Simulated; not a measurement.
# F started in the widest void in zincblende GaN, 65 atoms, charge −1, part 2 of 2

PAW. Earlier steps stand in the parts before.

**5. HSE06 single point**

Contents of in.yaml:

```yaml
crystal:
  lattice:
    - [8.996242, 0.000000, 0.000000]
    - [0.000000, 8.996242, 0.000000]
    - [0.000000, 0.000000, 8.996242]
  atoms:
    - { symbol: Ga, position: [0.997089, 0.997478, 0.000710] }
    - { symbol: Ga, position: [0.999713, 0.000102, 0.500988] }
    - { symbol: Ga, position: [0.000642, 0.500177, 0.999201] }
    - { symbol: Ga, position: [0.001270, 0.500959, 0.500374] }
    - { symbol: Ga, position: [0.499788, 0.001031, 0.999201] }
    - { symbol: Ga, position: [0.500570, 0.001659, 0.500374] }
    - { symbol: Ga, position: [0.495231, 0.495620, 0.999304] }
    - { symbol: Ga, position: [0.501341, 0.501730, 0.497008] }
    - { symbol: Ga, position: [0.241662, 0.242051, 0.988586] }
    - { symbol: Ga, position: [0.250407, 0.250796, 0.499211] }
    - { symbol: Ga, position: [0.250463, 0.751069, 0.999146] }
    - { symbol: Ga, position: [0.240791, 0.762609, 0.508796] }
    - { symbol: Ga, position: [0.750680, 0.250852, 0.999146] }
    - { symbol: Ga, position: [0.762220, 0.241180, 0.508796] }
    - { symbol: Ga, position: [0.747096, 0.747485, 0.002571] }
    - { symbol: Ga, position: [0.750591, 0.750980, 0.499225] }
    - { symbol: Ga, position: [0.249546, 0.001732, 0.249236] }
    - { symbol: Ga, position: [0.248930, 0.000352, 0.750385] }
    - { symbol: Ga, position: [0.252519, 0.502483, 0.248684] }
    - { symbol: Ga, position: [0.249562, 0.501057, 0.748402] }
    - { symbol: Ga, position: [0.750515, 0.000908, 0.250089] }
    - { symbol: Ga, position: [0.749242, 0.997279, 0.752930] }
    - { symbol: Ga, position: [0.750598, 0.495229, 0.254693] }
    - { symbol: Ga, position: [0.750409, 0.499959, 0.749012] }
    - { symbol: Ga, position: [0.001342, 0.249935, 0.249236] }
    - { symbol: Ga, position: [0.999963, 0.249319, 0.750385] }
    - { symbol: Ga, position: [0.000518, 0.750904, 0.250089] }
    - { symbol: Ga, position: [0.996890, 0.749631, 0.752930] }
    - { symbol: Ga, position: [0.502094, 0.252908, 0.248684] }
    - { symbol: Ga, position: [0.500668, 0.249951, 0.748402] }
    - { symbol: Ga, position: [0.494840, 0.750987, 0.254693] }
    - { symbol: Ga, position: [0.499570, 0.750798, 0.749012] }
    - { symbol: N, position: [0.121732, 0.122121, 0.122755] }
    - { symbol: N, position: [0.125058, 0.125447, 0.624860] }
    - { symbol: N, position: [0.124574, 0.627017, 0.123217] }
    - { symbol: N, position: [0.121392, 0.627360, 0.628367] }
    - { symbol: N, position: [0.626627, 0.124963, 0.123217] }
    - { symbol: N, position: [0.626971, 0.121781, 0.628368] }
    - { symbol: N, position: [0.623834, 0.624223, 0.125878] }
    - { symbol: N, position: [0.626206, 0.626595, 0.624641] }
    - { symbol: N, position: [0.360980, 0.361369, 0.102173] }
    - { symbol: N, position: [0.375600, 0.375989, 0.623245] }
    - { symbol: N, position: [0.374506, 0.877148, 0.123743] }
    - { symbol: N, position: [0.375348, 0.880261, 0.628641] }
    - { symbol: N, position: [0.876759, 0.374895, 0.123743] }
    - { symbol: N, position: [0.879872, 0.375737, 0.628641] }
    - { symbol: N, position: [0.873068, 0.873457, 0.125149] }
    - { symbol: N, position: [0.874736, 0.875125, 0.626199] }
    - { symbol: N, position: [0.375735, 0.126586, 0.374219] }
    - { symbol: N, position: [0.375467, 0.122169, 0.870345] }
    - { symbol: N, position: [0.359938, 0.649599, 0.389172] }
    - { symbol: N, position: [0.374470, 0.626195, 0.873074] }
    - { symbol: N, position: [0.879830, 0.121494, 0.374207] }
    - { symbol: N, position: [0.874914, 0.123923, 0.874957] }
    - { symbol: N, position: [0.876574, 0.626052, 0.375277] }
    - { symbol: N, position: [0.872923, 0.624806, 0.876499] }
    - { symbol: N, position: [0.126197, 0.376124, 0.374219] }
    - { symbol: N, position: [0.121780, 0.375857, 0.870345] }
    - { symbol: N, position: [0.121105, 0.880219, 0.374207] }
    - { symbol: N, position: [0.123534, 0.875303, 0.874957] }
    - { symbol: N, position: [0.649210, 0.360327, 0.389173] }
    - { symbol: N, position: [0.625806, 0.374859, 0.873074] }
    - { symbol: N, position: [0.625663, 0.876963, 0.375277] }
    - { symbol: N, position: [0.624417, 0.873312, 0.876499] }
    - { symbol: F, position: [0.471285, 0.471674, 0.280622] }
  symmetry: { detect: false }
kpoints:
  mp_grid: { grid: [1, 1, 1], shift: [0.25, 0.25, 0.25] }
hamiltonian:
  xc: hse06
total_charge: -1
scf:
  occupations: { method: fermi_dirac, width: 0.01 }
output:
  forces: true
  eigenvalues: true
  populations: true
  charged_corrections: { epsilon: 9.7 }
  eigenstates: { kpoints: [[0.25, 0.25, 0.25]], e_range: [-6.0, 6.0], localisation: true }
```

On the command line:

```bash
$ dft run in.yaml --threads 8 --pin off --max-ram 118750MiB --runs-dir r --events-out ev --progress --plain --backend cuda --devices 0, --max-vram 170GiB
```

The log of this run was not kept. Its report gave:

```
                   item             value
            plane waves             14147
               k points                 1
                  bands               357
              electrons               584
         SCF iterations                17
   outer exchange loops                 2
       free energy (eV)      -134180.4685
E at zero smearing (eV)      -134180.4685
      Fermi energy (eV)            11.197
   largest force (eV/Å)  0.228 on atom 65
     monopole term (eV)             0.234
```

Run time: 16 s. Hardware: 1 × NVIDIA GB200 with 8 threads of Arm Neoverse-V2, shared host; peak host memory 3.1 GiB.

At the single k point (¼, ¼, ¼) the filled levels end at 9.209 eV and the empty ones begin at 13.185 eV, a spacing of 3.98 eV.

Frontier states and how far they spread:

```
level (eV)  spin  filling  atoms sharing it  main element  its share  largest atom
     -0.38  both     2.00              29.9             N       0.84             –
     -0.35  both     2.00              33.1             N       0.82             –
     -0.26  both     2.00              12.3             N       0.75    N41 (0.22)
      0.00  both     2.00              12.8             N       0.75    N51 (0.16)
      3.98  both     0.00              63.2             N       0.56             –
```

**6. Outcome**

What follows sums up all 2 parts.

| level | time | top filled to lowest empty (eV) |
| --- | --- | --- |
| PBEsol, relaxation | 3.3 s (GPU) | 3.00 |
| HSE06 | 16 s (GPU) | 4.35 |
| HSE06, at the band's top | 16 s (GPU) | 3.98 |

```
                   quantity                             value
                 relaxation  4 recorded steps, 1.83 eV gained
              largest shift                      0.16 Å (N61)
barrier forwards, backwards                     1.96, 0.05 eV
                       jump                       F by 1.97 Å
            band iterations                                 5
    top less start by HSE06                           2.20 eV
```

The relaxation lowers the energy by 1.83 eV; the largest shift is 0.16 Å (N61). The PBEsol barrier is 1.96 eV forwards and 0.05 eV back, about 76 times kT at 300 K, without charge corrections. The cell's size and k points aren't converged for it. The program's check left the order of the top open. On the same two geometries HSE06 gives 2.20 eV. At the same k points, PBEsol gives a spacing 1.35 eV smaller than the 4.35 eV of HSE06. In a defect cell this spacing can involve defect levels, so it need not be the gap.
